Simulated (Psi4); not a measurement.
# [SiF5]− (SMILES F[Si-](F)(F)(F)F): MP2/aug-cc-pVDZ (density fitting, density fitting for correlation, sweep point 4)

What is the vertical ionisation energy of [SiF5]− at MP2/aug-cc-pVDZ (density fitting, density fitting for correlation, sweep point 4)? The job is set up through a Python script.

Program for the calculation: Psi4 1.11.

### Step 1. The system as given

The species is [SiF5]− (6 atoms), meant as a singlet with charge -1. SMILES: `F[Si-](F)(F)(F)F`. Geometry: relaxed at PBE0-D4/def2-TZVPD.

Bond lengths: F1–Si2 1.669 Å, Si2–F3 1.628 Å, Si2–F4 1.628 Å, Si2–F5 1.669 Å, Si2–F6 1.627 Å. Angles: F1–Si2–F3 90.0°, F1–Si2–F4 90.0°, F1–Si2–F5 180.0°, F1–Si2–F6 90.0°, F3–Si2–F4 120.0°, F3–Si2–F5 90.0°, F3–Si2–F6 120.0°, F4–Si2–F5 90.0°, F4–Si2–F6 120.0°, F5–Si2–F6 90.0°.

### Step 2. The energy at MP2/aug-cc-pVDZ (density fitting, density fitting for correlation, sweep point 4)

Input file job.py:

```python
import psi4

psi4.set_memory('1600 MB')
psi4.set_num_threads(1)
psi4.core.set_output_file('psi4.out', False)

m = psi4.geometry("""
-1 1
F     -1.35474466    -2.09003709     1.93413469
Si     0.00000000     0.00000000     0.00000000
F     -2.77166131     1.10265519    -0.74908744
F      1.23115657    -2.30244231    -1.62554241
F      1.35398877     2.08965915    -1.93507955
F      1.54107165     1.20016506     2.37538574
units au
symmetry c1
""")

options = {'basis': 'aug-cc-pVDZ', 'reference': 'rhf', 'puream': True, 'scf_type': 'df', 'num_frozen_docc': 10}
psi4.set_options(options)

e = psi4.energy("mp2", molecule=m)
print(f'total energy {e:.8f} hartree = {e * 27.211386:.5f} eV')
```

On the command line:

```sh
$ python job.py
```

psi4.out:

```text
[...]
  Running in c1 symmetry.
[...]
  Nuclear repulsion =  371.609766916159685
[...]
  Multiplicity = 1
[...]
  Nalpha       = 30
  Nbeta        = 30
[...]
    Number of basis functions: 142
[...]
   @DF-RHF iter   1:  -786.39900053449492   -1.42002e+00   4.76336e-03 DIIS/ADIIS
[...]
   @DF-RHF iter   9:  -786.54807099407594   -6.48015e-11   8.62647e-09 DIIS
[...]
    Orbital Energies [Eh]
    ---------------------
    Doubly Occupied:
       1A    -68.751836     2A    -26.103839     3A    -26.103791
       4A    -26.103781     5A    -26.067809     6A    -26.067801
       7A     -6.069804     8A     -4.180847     9A     -4.180844
      10A     -4.178758    11A     -1.427689    12A     -1.393249
      13A     -1.393212    14A     -1.359456    15A     -1.342019
      16A     -0.626091    17A     -0.542322    18A     -0.542317
      19A     -0.538050    20A     -0.500173    21A     -0.500162
      22A     -0.470701    23A     -0.470662    24A     -0.443301
      25A     -0.436339    26A     -0.421188    27A     -0.412574
      28A     -0.412572    29A     -0.393202    30A     -0.393158
[...]
  @DF-RHF Final Energy:  -786.54807099407594
   => Energetics <=
    Nuclear Repulsion Energy =            371.6097669161596855
    One-Electron Energy =               -1852.6605868197300424
    Two-Electron Energy =                 694.5027489094943576
    Total Energy =                       -786.5480709940759425
[...]
 Multipole Moments:
 ------------------------------------------------------------------------------------
     Multipole            Electronic (a.u.)      Nuclear  (a.u.)        Total (a.u.)
 ------------------------------------------------------------------------------------
 L = 1.  Multiply by 2.5417464519 to convert [e a0] to [Debye]
 Dipole X            :          0.0001357            0.0000218            0.0001575
 Dipole Y            :          0.0000763            0.0000000            0.0000763
 Dipole Z            :          0.0002009            0.0000218            0.0002227
 Magnitude           :                                                    0.0002832
[...]
```

The script printed:

```text
total energy -787.68566855 hartree = -21434.01877 eV
```

Wall time 4.2 s (1 thread of Intel Xeon at 2.60GHz (Ice Lake), shared host); peak memory 0.33 GiB.

### Step 3. Doublet neutral SiF5, same level

Input file f5si.py:

```python
import psi4

psi4.set_memory('1600 MB')
psi4.set_num_threads(1)
psi4.set_output_file('output.dat', False)

m = psi4.geometry("""
0 2
F     -1.35474466    -2.09003709     1.93413469
Si     0.00000000     0.00000000     0.00000000
F     -2.77166131     1.10265519    -0.74908744
F      1.23115657    -2.30244231    -1.62554241
F      1.35398877     2.08965915    -1.93507955
F      1.54107165     1.20016506     2.37538574
units bohr
symmetry c1
""")

psi4.set_options({
    'basis': 'aug-cc-pVDZ',
    'reference': 'uhf',
    'puream': True,
    'scf_type': 'df',
    'num_frozen_docc': 10,
    'maxiter': 100,
})

e_tot = psi4.energy('mp2')
print(f'mp2 energy: {e_tot:.10f} Eh')
for k, v in sorted(psi4.core.scalar_variables().items()):
    print(f'{k:45s} {v:18.10f}')
```

On the command line:

```sh
$ python f5si.py
```

output.dat:

```text
[...]
  Running in c1 symmetry.
[...]
  Nuclear repulsion =  371.609766916159685
[...]
  Multiplicity = 2
[...]
  Nalpha       = 30
  Nbeta        = 29
[...]
    Number of basis functions: 142
[...]
   @DF-UHF iter   1:  -786.10539806462020   -1.12642e+00   3.54223e-03 ADIIS/DIIS
[...]
   @DF-UHF iter  64:  -786.21224793699980   -5.22959e-11   9.99048e-09 DIIS
[...]
   @S^2 Observed:                7.860466315E-01
[...]
    Orbital Energies [Eh]
    ---------------------
    Alpha Occupied:
       1A    -69.019866     2A    -26.453322     3A    -26.453309
       4A    -26.365831     5A    -26.365748     6A    -26.327686
       7A     -6.337914     8A     -4.448906     9A     -4.448020
      10A     -4.447784    11A     -1.749960    12A     -1.735957
      13A     -1.649837    14A     -1.648389    15A     -1.615622
      16A     -0.911762    17A     -0.862957    18A     -0.855954
      19A     -0.854906    20A     -0.813223    21A     -0.805349
      22A     -0.753765    23A     -0.744385    24A     -0.725215
      25A     -0.710656    26A     -0.708840    27A     -0.707076
      28A     -0.704608    29A     -0.673029    30A     -0.665589
    Alpha Virtual:
[...]
  @DF-UHF Final Energy:  -786.21224793699980
   => Energetics <=
    Nuclear Repulsion Energy =            371.6097669161596855
    One-Electron Energy =               -1836.2416913363758795
    Two-Electron Energy =                 678.4196764832163353
    Total Energy =                       -786.2122479369998018
  UHF NO Occupations:
  HONO-2 :   28  A 1.9980783
  HONO-1 :   29  A 1.9858696
  HONO-0 :   30  A 1.0000000
  LUNO+0 :   31  A 0.0141304
  LUNO+1 :   32  A 0.0019217
[...]
 Multipole Moments:
 ------------------------------------------------------------------------------------
     Multipole            Electronic (a.u.)      Nuclear  (a.u.)        Total (a.u.)
 ------------------------------------------------------------------------------------
 L = 1.  Multiply by 2.5417464519 to convert [e a0] to [Debye]
 Dipole X            :         -0.0732555            0.0000218           -0.0732337
 Dipole Y            :         -0.0573687            0.0000000           -0.0573687
 Dipole Z            :         -0.1131757            0.0000218           -0.1131539
 Magnitude           :                                                    0.1464860
[...]
```

Standard output:

```text
mp2 energy: -787.3672710173 Eh
CURRENT CORRELATION ENERGY                         -1.1550230803
CURRENT ENERGY                                   -787.3672710173
CURRENT REFERENCE ENERGY                         -786.2122479370
CUSTOM SCS-MP2 CORRELATION ENERGY                  -1.1003233307
CUSTOM SCS-MP2 TOTAL ENERGY                      -787.3125712677
DD SOLVATION ENERGY                                 0.0000000000
HF KINETIC ENERGY                                 785.4778104985
HF POTENTIAL ENERGY                             -1571.6900584355
HF TOTAL ENERGY                                  -786.2122479370
HF VIRIAL RATIO                                     2.0009350200
MP2 CORRELATION ENERGY                             -1.1550230803
MP2 DOUBLES ENERGY                                 -1.1550230803
MP2 OPPOSITE-SPIN CORRELATION ENERGY               -0.8253641968
MP2 SAME-SPIN CORRELATION ENERGY                   -0.3296588835
MP2 SINGLES ENERGY                                 -0.0000000000
MP2 TOTAL ENERGY                                 -787.3672710173
NUCLEAR REPULSION ENERGY                          371.6097669162
ONE-ELECTRON ENERGY                             -1836.2416913364
PCM POLARIZATION ENERGY                             0.0000000000
PE ENERGY                                           0.0000000000
SCF ITERATION ENERGY                             -786.2122479370
SCF ITERATIONS                                     64.0000000000
SCF TOTAL ENERGY                                 -786.2122479370
SCS-MP2 CORRELATION ENERGY                         -1.1003233307
SCS-MP2 TOTAL ENERGY                             -787.3125712677
TWO-ELECTRON ENERGY                               678.4196764832
```

Wall time 9.9 s (1 thread of Intel Xeon at 2.60GHz (Ice Lake), shared host); peak memory 0.33 GiB.

### Step 4. Summary of results

Level: MP2/aug-cc-pVDZ (density fitting, density fitting for correlation, sweep point 4), 10 core orbitals frozen.

```
                                                                        quantity          value
                                                   singlet [SiF5]−: total energy  -787.68567 Eh
                            singlet [SiF5]−: HOMO energy (Hartree–Fock orbitals)      -10.70 eV
                            singlet [SiF5]−: LUMO energy (Hartree–Fock orbitals)        5.04 eV
          singlet [SiF5]−: HOMO–LUMO gap (to an unbound level, set by the basis)       15.73 eV
                   singlet [SiF5]−: correlation energy (10 core orbitals frozen)    -1137.6 mEh
                                              doublet neutral SiF5: total energy  -787.36727 Eh
doublet neutral SiF5: HOMO energy (Hartree–Fock orbitals) (highest over α and β)      -12.58 eV
 doublet neutral SiF5: LUMO energy (Hartree–Fock orbitals) (lowest over α and β)       -7.55 eV
              doublet neutral SiF5: correlation energy (10 core orbitals frozen)    -1155.0 mEh
                         doublet neutral SiF5: ⟨S²⟩ of the reference determinant          0.786
                             vertical detachment energy (to the doublet neutral)       8.664 eV
```

What this shows: The vertical ionisation energy comes to 8.66 eV (836 kJ/mol).
